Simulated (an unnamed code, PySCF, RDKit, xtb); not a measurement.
# Which structure has the formula CH4AuO−?, part 2 of 2

Only the formula CH4AuO− is given (charge -1). Aim: find the structure of lowest free energy at 298.15 K, then its properties.

xtb, the unnamed code and PySCF; isolated molecules.

### 11 c747a at MP2/def2-TZVPPD

input.yaml reads:

```yaml
basis:
  gaussian:
    orbitals: def2-TZVPPD.json
crystal:
  periodic: [false, false, false]
  atoms:
    - {symbol: C, position_ang: [-0.932526, -1.969218, -1.145824]}
    - {symbol: Au, position_ang: [-0.773379, 0.039610, -0.811595]}
    - {symbol: O, position_ang: [-0.639383, 2.089543, -0.526533]}
    - {symbol: H, position_ang: [0.053406, -2.472520, -1.149329]}
    - {symbol: H, position_ang: [-1.404431, -2.187870, -2.123204]}
    - {symbol: H, position_ang: [-1.546758, -2.474880, -0.376117]}
    - {symbol: H, position_ang: [-0.205423, 2.222048, 0.320958]}
total_charge: -1
correlation:
  method: mp2
  frozen_orbitals: {H: 0, Au: 0, C: 1, O: 1}
```

The basis set def2-TZVPPD is read from a file made from the Basis Set Exchange's data (not shown).

On the command line:

```bash
$ dft run input.yaml --threads 2 --pin off --max-ram 4350MiB --events-out events.jsonl --progress --plain --runs-dir runs
```

Output:

```text
Warning: RAYON_NUM_THREADS=2 ignored (pool sized by the plan → 2); use --threads N
Functional definition: HF
  name "HF"
  exchange = exact_x
  correlation = 0
1239 factors; integrals over basis functions are off by at most 9.5e-4 eV
mean field evaluation 1: about -6798.4051 eV, gradient 2.8e1 eV
mean field evaluation 2: about -6798.6863 eV, gradient 2.8e1 eV
mean field evaluation 4: about -6800.5017 eV, gradient 4.0e0 eV
mean field evaluation 8: about -6800.5508 eV, gradient 4.4e-1 eV
mean field evaluation 16: about -6800.5516 eV, gradient 1.6e-6 eV
mean field -6800.55155846 eV, -249.9156601939 hartree, gradient 1.6e-6 eV, S^2 0.000000; 0 other end points of the search recorded, 0 dependent functions left out
2 core orbitals not correlated: weight in the atoms' cores, before any rotation towards them, 1.000 or more for the frozen orbitals, at most 0.000 for the correlated occupied ones
reference -6800.55155846 eV, -249.9156601939 hartree; 17, 17 occupied and 185, 185 virtual orbitals, 1239 factors
second order -30.49300853 eV of doubles, -0.00000000 eV of singles
Total energy: -6831.04456699 eV, -251.0362575886 hartree
```

Wall time 2.8 s (2 threads of Arm Neoverse V2, shared host).

### 12 c104ar at CCSD(T)/def2-SVPD

input.yaml reads:

```yaml
crystal:
  periodic: [false, false, false]
  atoms:
    - {symbol: C, position_ang: [-1.568165, -1.396605, -0.998415]}
    - {symbol: Au, position_ang: [0.470565, 0.749853, -0.475379]}
    - {symbol: O, position_ang: [-1.430269, -0.109958, -0.562258]}
    - {symbol: H, position_ang: [-1.218064, -1.570423, -2.047369]}
    - {symbol: H, position_ang: [-2.640831, -1.712644, -0.986161]}
    - {symbol: H, position_ang: [-1.026410, -2.156235, -0.379943]}
    - {symbol: H, position_ang: [1.890648, 1.446874, -0.391119]}
basis:
  gaussian: {orbitals: def2-SVPD}
total_charge: -1
correlation: {method: ccsd_t, frozen_orbitals: {H: 0, Au: 0, C: 1, O: 1}}
```

On the command line:

```bash
$ dft run input.yaml --threads 2 --pin off --max-ram 4350MiB --events-out events.jsonl --progress --plain --runs-dir runs
```

Output (excerpt; [...] marks lines left out):

```text
Warning: RAYON_NUM_THREADS=2 ignored (pool sized by the plan → 2); use --threads N
Functional definition: HF
  name "HF"
[...]
1070 factors; integrals over basis functions are off by at most 9.7e-4 eV
[...]
mean field -6796.53010074 eV, -249.7678743487 hartree, gradient 3.7e-6 eV, S^2 0.000000; 0 other end points of the search recorded, 0 dependent functions left out
2 core orbitals not correlated: weight in the atoms' cores, before any rotation towards them, 1.000 or more for the frozen orbitals, at most 0.000 for the correlated occupied ones
reference -6796.53010074 eV, -249.7678743487 hartree; 17, 17 occupied and 91, 91 virtual orbitals, 1070 factors
second order -21.04579132 eV of doubles, -0.00000000 eV of singles
cycle   1  -19.90038325 eV  change     1.1e0 eV  update   1.6e-1
[...]
cycle  12  -20.76480890 eV  change   -2.4e-6 eV  update   7.6e-6
perturbative correction -0.67431700 eV, -0.0247806927 hartree
Total energy: -6817.96922664 eV, -250.5557476936 hartree
```

Wall time 17 s (2 threads of Arm Neoverse V2, shared host); peak memory 0.65 GiB.

### 13 The ranking

Energies in kcal/mol from c747a; G adds the thermal terms to the CCSD(T)/def2-SVPD + MP2/def2-TZVPPD - MP2/def2-SVPD energy. The columns left of the relaxed level are at the tight-binding geometries, except for labels with r, relaxed at the screening level.

```tsv
label	SMILES	spin	r2SCAN-D4/def2-SVPD	PBE0-D3(BJ)/def2-SVPD	HF/def2-SVPD	MP2/def2-SVPD	CCSD(T)/def2-SVPD + MP2/def2-TZVPPD - MP2/def2-SVPD	G	share at equilibrium	T1
c747a	[CH3][Au][OH] ‡	singlet	0.0	0.0	0.0	0.0	0.0	0.0	100.0 %	0.019
c104ar	[CH3][O][AuH] ‡	singlet	8.8	9.6	4.7	15.5	13.8	15.0	< 0.1 %	0.020
c895	[OH][CH2][AuH] ‡	singlet	24.4	18.6	18.6	23.9	21.1	22.6	< 0.1 %	0.017
```

‡ marks the bonded skeleton alone, with all bonds drawn single: no Lewis structure was assigned that passes a check against the bond lengths.

Lowest found: c747a, `[CH3][Au][OH]` ‡, a singlet of point group Cs. Bond lengths: C1–Au2 2.043 Å, Au2–O3 2.074 Å, C1–H4 1.107 Å, C1–H5 1.107 Å, C1–H6 1.107 Å, O3–H7 0.961 Å. Angles: C1–Au2–O3 178.3°, Au2–C1–H4 112.2°, Au2–C1–H5 111.8°, Au2–C1–H6 112.3°, Au2–O3–H7 106.7°, H4–C1–H5 106.7°, H4–C1–H6 106.8°, H5–C1–H6 106.7°.

```xyz
7

C    -0.9325   -1.9692   -1.1458
Au   -0.7734    0.0396   -0.8116
O    -0.6394    2.0895   -0.5265
H     0.0534   -2.4725   -1.1493
H    -1.4044   -2.1879   -2.1232
H    -1.5468   -2.4749   -0.3761
H    -0.2054    2.2220    0.3210
```

‡ marks the bonded skeleton alone, with all bonds drawn single: no Lewis structure was assigned that passes a check against the bond lengths.

### 14 Density, orbitals and dipole (PBE0/def2-TZVPD)

input.yaml reads:

```yaml
crystal:
  periodic: [false, false, false]
  atoms:
    - {symbol: C, position_ang: [-0.932526, -1.969218, -1.145824]}
    - {symbol: Au, position_ang: [-0.773379, 0.039610, -0.811595]}
    - {symbol: O, position_ang: [-0.639383, 2.089543, -0.526533]}
    - {symbol: H, position_ang: [0.053406, -2.472520, -1.149329]}
    - {symbol: H, position_ang: [-1.404431, -2.187870, -2.123204]}
    - {symbol: H, position_ang: [-1.546758, -2.474880, -0.376117]}
    - {symbol: H, position_ang: [-0.205423, 2.222048, 0.320958]}
basis:
  gaussian:
    orbitals: def2-TZVPD
total_charge: -1
hamiltonian:
  xc: {name: PBE0}
output: {forces: true, orbitals: {seedname: orbitals}}
```

On the command line:

```bash
$ dft run input.yaml --threads 2 --pin off --max-ram 4350MiB --events-out events.jsonl --progress --plain --runs-dir runs
```

Output (excerpt; [...] marks lines left out):

```text
Warning: RAYON_NUM_THREADS=2 ignored (pool sized by the plan → 2); use --threads N
Functional definition: PBE0
  name "PBE0"
[...]
973 factors; their error is unknown
[...]
mean field -6842.26627035 eV, -251.4486475806 hartree, gradient 1.0e-5 eV, S^2 0.000000; 0 other end points of the search recorded, 0 dependent functions left out
[...]
reference -6842.26630540 eV, -251.4486488687 hartree; 19, 19 occupied and 137, 137 virtual orbitals, 973 factors
Total energy: -6842.26630540 eV, -251.4486488687 hartree
Atom 0 at    -0.932526    -1.969218    -1.145824 Å, force    -0.019755    -0.200074    -0.040368 eV/Å
Atom 1 at    -0.773379     0.039610    -0.811595 Å, force     0.023224     0.133919     0.046365 eV/Å
Atom 2 at    -0.639383     2.089543    -0.526533 Å, force    -0.002870    -0.176801    -0.007264 eV/Å
Atom 3 at     0.053406    -2.472520    -1.149329 Å, force    -0.202588     0.117768     0.003301 eV/Å
Atom 4 at    -1.404431    -2.187870    -2.123204 Å, force     0.097588     0.056197     0.202030 eV/Å
Atom 5 at    -1.546758    -2.474880    -0.376117 Å, force     0.128391     0.118598    -0.156680 eV/Å
Atom 6 at    -0.205423     2.222048     0.320958 Å, force    -0.023990    -0.049607    -0.047383 eV/Å
Dipole moment:     0.071545    -0.390724     0.134785 e Å
```

It took 2.6 s on 2 threads of Arm Neoverse V2, shared host.

### 15 Frequencies after a tight-binding relaxation (GFN2-xTB)

start.xyz reads:

```xyz
7
c747a
C     -0.932526    -1.969218    -1.145824
Au    -0.773379     0.039610    -0.811595
O     -0.639383     2.089543    -0.526533
H      0.053406    -2.472520    -1.149329
H     -1.404431    -2.187870    -2.123204
H     -1.546758    -2.474880    -0.376117
H     -0.205423     2.222048     0.320958
```

On the command line:

```bash
$ xtb start.xyz --gfn 2 --ohess tight --chrg -1
```

Output (excerpt; [...] marks lines left out):

```text
* xtb version 6.7.1
[...]
          :  # basis functions                  22          :
[...]
          :  # electrons                        26          :
[...]
          :  Hamiltonian                  GFN2-xTB          :
[...]
          :  net charge                         -1          :
          :  unpaired electrons                  0          :
[...]
   *** convergence criteria satisfied after 10 iterations ***
[...]
   *** GEOMETRY OPTIMIZATION CONVERGED AFTER 7 ITERATIONS ***
[...]
   *** convergence criteria satisfied after 3 iterations ***
[...]
         ::                     SUMMARY                     ::
         :::::::::::::::::::::::::::::::::::::::::::::::::::::
         :: total energy             -12.294501631118 Eh    ::
         :: gradient norm              0.000164626136 Eh/a0 ::
         :: HOMO-LUMO gap              8.563317765445 eV    ::
         ::.................................................::
         :: SCC energy               -12.365748854032 Eh    ::
         :: -> isotropic ES            0.175773660477 Eh    ::
         :: -> anisotropic ES          0.002773195185 Eh    ::
         :: -> anisotropic XC          0.000886993765 Eh    ::
         :: -> dispersion             -0.003335756091 Eh    ::
         :: repulsion energy           0.071247222914 Eh    ::
         :: add. restraining           0.000000000000 Eh    ::
         :: total charge              -1.000000000000 e     ::
         :::::::::::::::::::::::::::::::::::::::::::::::::::::
[...]
        13        2.0000           -0.1416262              -3.8538 (HOMO)
        14                          0.1730699               4.7095 (LUMO)
[...]
     #   Z          covCN         q      C6AA      α(0)
     1   6          3.728    -0.192    24.389     7.051
     2  79          1.724     0.003   295.068    32.906
     3   8          1.572    -0.742    28.897     7.254
     4   1          0.924    -0.078     4.841     3.441
     5   1          0.924    -0.078     4.840     3.441
     6   1          0.924    -0.078     4.840     3.441
     7   1          0.806     0.165     1.315     1.801
[...]
          | TOTAL ENERGY              -12.294501631118 Eh   |
          | TOTAL ENTHALPY            -12.241343497471 Eh   |
          | TOTAL FREE ENERGY         -12.278083111507 Eh   |
          | GRADIENT NORM               0.000164631939 Eh/α |
[...]
```

### 16 Electronic excitations (TD-B3LYP/def2-SVPD)

An in-house driver calls PySCF's response routines at TD-B3LYP/def2-SVPD; it has no typed input.

Output:

```text
coarse grid: 29184 points
cycle   1  E = -250.3064376884  dE = -1.082e+01  |g| = 2.069e+00  |ddm| = 1.124e+01
cycle   2  E = -227.3006414374  dE =  2.301e+01  |g| = 6.304e+00  |ddm| = 2.447e+02
cycle   3  E = -251.2149022712  dE = -2.391e+01  |g| = 9.638e-01  |ddm| = 2.446e+02
cycle   4  E = -251.3779882833  dE = -1.631e-01  |g| = 7.713e-01  |ddm| = 2.453e+00
cycle   5  E = -251.5008884591  dE = -1.229e-01  |g| = 1.758e-01  |ddm| = 9.926e-01
cycle   6  E = -251.5039525913  dE = -3.064e-03  |g| = 1.204e-01  |ddm| = 2.846e-01
cycle   7  E = -251.5070923285  dE = -3.140e-03  |g| = 1.373e-02  |ddm| = 1.625e-01
cycle   8  E = -251.5071313802  dE = -3.905e-05  |g| = 2.904e-03  |ddm| = 2.083e-02
cycle   9  E = -251.5071326838  dE = -1.304e-06  |g| = 1.450e-03  |ddm| = 5.080e-03
final grid: 59496 points
cycle  10  E = -251.5071346110  dE =  3.469e-07  |g| = 2.003e-03  |ddm| = 4.656e-03
cycle  11  E = -251.5071337869  dE =  8.240e-07  |g| = 2.843e-03  |ddm| = 5.883e-03
cycle  12  E = -251.5071353872  dE = -1.600e-06  |g| = 2.192e-04  |ddm| = 3.595e-03
cycle  13  E = -251.5071353972  dE = -1.005e-08  |g| = 2.681e-05  |ddm| = 2.780e-04
cycle  14  E = -251.5071353973  dE = -1.200e-10  |g| = 1.310e-05  |ddm| = 3.317e-05
converged SCF energy = -251.5071353973

Static polarisability (au): isotropic 68.850, principal 58.050 58.274 90.226

Singlet excitations
state   eV       nm        f      main configurations
  1   4.3981    281.9   0.01101   H->L 0.91
  2   4.9902    248.5   0.00071   H->L+1 0.75, H->L+2 0.19
  3   5.0224    246.9   0.02384   H-1->L 0.94
  4   5.1979    238.5   0.04734   H-2->L 0.56, H->L+3 0.37
  5   5.2477    236.3   0.01268   H->L+2 0.79, H->L+1 0.16
  6   5.3710    230.8   0.05425   H->L+3 0.52, H-2->L 0.22, H-1->L+1 0.17
  7   5.5428    223.7   0.07944   H-1->L+1 0.72, H-2->L 0.09
  8   5.7124    217.0   0.04850   H-1->L+2 0.48, H-3->L 0.38

Triplet excitations (Tamm-Dancoff, eV): 4.1931 4.7117 4.9347
```

The roots found:

```tsv
excited state	energy (eV)	strength
1	4.398	0.0110
2	4.990	0.0007
3	5.022	0.0238
4	5.198	0.0473
5	5.248	0.0127
6	5.371	0.0542
7	5.543	0.0794
8	5.712	0.0485
```

### 17 One electron fewer at the same geometry (PBE0/def2-TZVPD)

input.yaml reads:

```yaml
crystal:
  periodic: [false, false, false]
  atoms:
    - symbol: C
      position_ang: [-0.932526, -1.969218, -1.145824]
    - symbol: Au
      position_ang: [-0.773379, 0.039610, -0.811595]
    - symbol: O
      position_ang: [-0.639383, 2.089543, -0.526533]
    - symbol: H
      position_ang: [0.053406, -2.472520, -1.149329]
    - symbol: H
      position_ang: [-1.404431, -2.187870, -2.123204]
    - symbol: H
      position_ang: [-1.546758, -2.474880, -0.376117]
    - symbol: H
      position_ang: [-0.205423, 2.222048, 0.320958]
basis:
  gaussian: {orbitals: def2-TZVPD}
hamiltonian: {xc: {name: PBE0}}
magnetization: {spin_polarized: true, initial_magnetization: 1}
total_charge: 0
```

On the command line:

```bash
$ dft run input.yaml --threads 2 --pin off --max-ram 4350MiB --events-out events.jsonl --progress --plain --runs-dir runs
```

Output:

```text
Warning: RAYON_NUM_THREADS=2 ignored (pool sized by the plan → 2); use --threads N
Functional definition: PBE0
  name "PBE0"
  parameter a = 0.25
  parameter kappa = 0.804
  parameter beta = 0.06672455060314922
  exchange = (1 - a)*pbe_x(kappa = kappa, mu = beta*pi^2/3) + a*exact_x
  correlation = pbe_c(beta = beta)
973 factors; their error is unknown
mean field evaluation 1: about -6828.4180 eV, gradient 5.1e1 eV
mean field evaluation 2: about -6778.5580 eV, gradient 1.1e2 eV
mean field evaluation 4: about -6838.0310 eV, gradient 1.0e1 eV
mean field evaluation 8: about -6838.4620 eV, gradient 1.8e-1 eV
mean field evaluation 16: about -6838.4945 eV, gradient 7.3e-2 eV
mean field evaluation 32: about -6838.8944 eV, gradient 4.1e-5 eV
mean field -6838.89437950 eV, -251.3247328776 hartree, gradient 6.3e-6 eV, S^2 0.757887; 6 other end points of the search recorded, 0 dependent functions left out
reference -6838.89441860 eV, -251.3247343145 hartree; 19, 18 occupied and 137, 138 virtual orbitals, 973 factors
Total energy: -6838.89441860 eV, -251.3247343145 hartree
```

Wall time 15 s (2 threads of Arm Neoverse V2, shared host); peak memory 0.51 GiB.

Difference from the parent: 3.37 eV.

### 18 The triplet at the same geometry (PBE0/def2-TZVPD)

input.yaml reads:

```yaml
crystal:
  periodic: [false, false, false]
  atoms:
    - {symbol: C, position_ang: [-0.932526, -1.969218, -1.145824]}
    - {symbol: Au, position_ang: [-0.773379, 0.039610, -0.811595]}
    - {symbol: O, position_ang: [-0.639383, 2.089543, -0.526533]}
    - {symbol: H, position_ang: [0.053406, -2.472520, -1.149329]}
    - {symbol: H, position_ang: [-1.404431, -2.187870, -2.123204]}
    - {symbol: H, position_ang: [-1.546758, -2.474880, -0.376117]}
    - {symbol: H, position_ang: [-0.205423, 2.222048, 0.320958]}
basis:
  gaussian:
    orbitals: def2-TZVPD
total_charge: -1
magnetization:
  spin_polarized: true
  initial_magnetization: 2
hamiltonian:
  xc: pbe0
```

On the command line:

```bash
$ dft run input.yaml --threads 2 --pin off --max-ram 4350MiB --events-out events.jsonl --progress --plain --runs-dir runs
```

Output (excerpt; [...] marks lines left out):

```text
Warning: RAYON_NUM_THREADS=2 ignored (pool sized by the plan → 2); use --threads N
Functional definition: PBE0
  name "PBE0"
[...]
973 factors; their error is unknown
[...]
a density is far from that of the atoms, so the factors are made again for it
1180 factors; integrals over basis functions are off by at most 1.0e-3 eV
mean field -6838.25354080 eV, -251.3011824896 hartree, gradient 2.8e-5 eV, S^2 2.007234; 0 other end points of the search recorded, 0 dependent functions left out
reference -6838.25357416 eV, -251.3011837155 hartree; 20, 18 occupied and 136, 138 virtual orbitals, 1180 factors
Total energy: -6838.25357416 eV, -251.3011837155 hartree
```

It took 13 s on 2 threads of Arm Neoverse V2, shared host.

It lies 4.01 eV above the singlet.

### 19 Stability of the closed-shell solution (PBE0/def2-SVP)

input.xyz reads:

```xyz
7
CH4AuO
C     -0.932526    -1.969218    -1.145824
Au    -0.773379     0.039610    -0.811595
O     -0.639383     2.089543    -0.526533
H      0.053406    -2.472520    -1.149329
H     -1.404431    -2.187870    -2.123204
H     -1.546758    -2.474880    -0.376117
H     -0.205423     2.222048     0.320958
```

calc.py reads:

```python
# [CH3][Au-][OH]
from pyscf import gto, dft

mol = gto.M(
    atom='input.xyz',
    verbose=3,
    max_memory=3100,
    ecp={'Au': 'def2-svp'},
    charge=-1,
    basis='def2-svp',
    spin=0,
)

mf = dft.RKS(mol, xc='pbe0')
mf = mf.density_fit(auxbasis='def2-universal-jkfit')
mf.grids.level = 3
mf.max_cycle = 100
mf.kernel()
if not mf.converged:
    mf = mf.newton().run(mf.mo_coeff, mf.mo_occ)

e_tot = mf.e_tot
print(f'total energy: {e_tot:.8f} hartree')
mo_i, mo_e, stable_i, stable_e = mf.stability(internal=True, external=True, return_status=True)
print('stable: internal', stable_i, 'external', stable_e)
```

On the command line:

```bash
$ OMP_NUM_THREADS=2 python calc.py
```

Output:

```text
converged SCF energy = -251.286963670242
total energy: -251.28696367 hartree
<class 'pyscf.df.df_jk.DFRKS'> wavefunction is stable in the internal stability analysis
<class 'pyscf.df.df_jk.DFRKS'> wavefunction is stable in the real -> complex stability analysis
<class 'pyscf.df.df_jk.DFRKS'> wavefunction is stable in the RHF/RKS -> UHF/UKS stability analysis
stable: internal True external True
```

### 20 Results

The summary covers parts 1 to 2.

| quantity | value |
| --- | --- |
| lowest structure found | [CH3][Au][OH] ‡, singlet, Cs |
| next finalist | [CH3][O][AuH] ‡, singlet, 15.0 kcal/mol higher in G |
| share at equilibrium, among the finalists | 100.0 % |
| funnel | 13 starts, 7 minima at GFN2-xTB, 8 screening runs, 1 rescued, 3 relaxed, 3 ranked |
| harmonic wavenumbers, lowest and highest (PBE0-D3(BJ)/def2-SVPD) | 10 and 3892 cm⁻¹ |
| rotational constants, same geometry | 4.245, 0.1168, 0.1161 cm⁻¹ |
| HOMO energy (PBE0/def2-TZVPD) | -1.35 eV |
| LUMO energy (PBE0/def2-TZVPD) | 4.02 eV |
| HOMO–LUMO gap (to an unbound level, set by the basis) (PBE0/def2-TZVPD) | 5.37 eV |
| lowest excitation (TD-B3LYP/def2-SVPD) | 4.40 eV (f = 0.011) |
| strongest of the states computed, same level | 5.54 eV (f = 0.079) |
| lowest triplet excitation, same level, Tamm-Dancoff | 4.19 eV |
| vertical detachment energy | 3.37 eV |
| vertical triplet less singlet | +4.01 eV |

**Reading.** The search ends on `[CH3][Au][OH]` ‡. Among the finalists first place is clear (15.0 kcal/mol); structures outside the list aren't covered. r2SCAN-D4/def2-SVPD, PBE0-D3(BJ)/def2-SVPD, HF/def2-SVPD and MP2/def2-SVPD already put its bonding pattern lowest among the structures in one piece. Spin-orbit coupling, which matters for elements this heavy, is left out. In an anion, excitations above the detachment energy lie in the continuum and hang on the basis, so they needn't be bound states. Lowest found is not proven lowest: the search is finite, and each finalist counts with one conformer. Patterns outside the rules of the enumeration were met only by chance.

‡ marks the bonded skeleton alone, with all bonds drawn single: no Lewis structure was assigned that passes a check against the bond lengths.
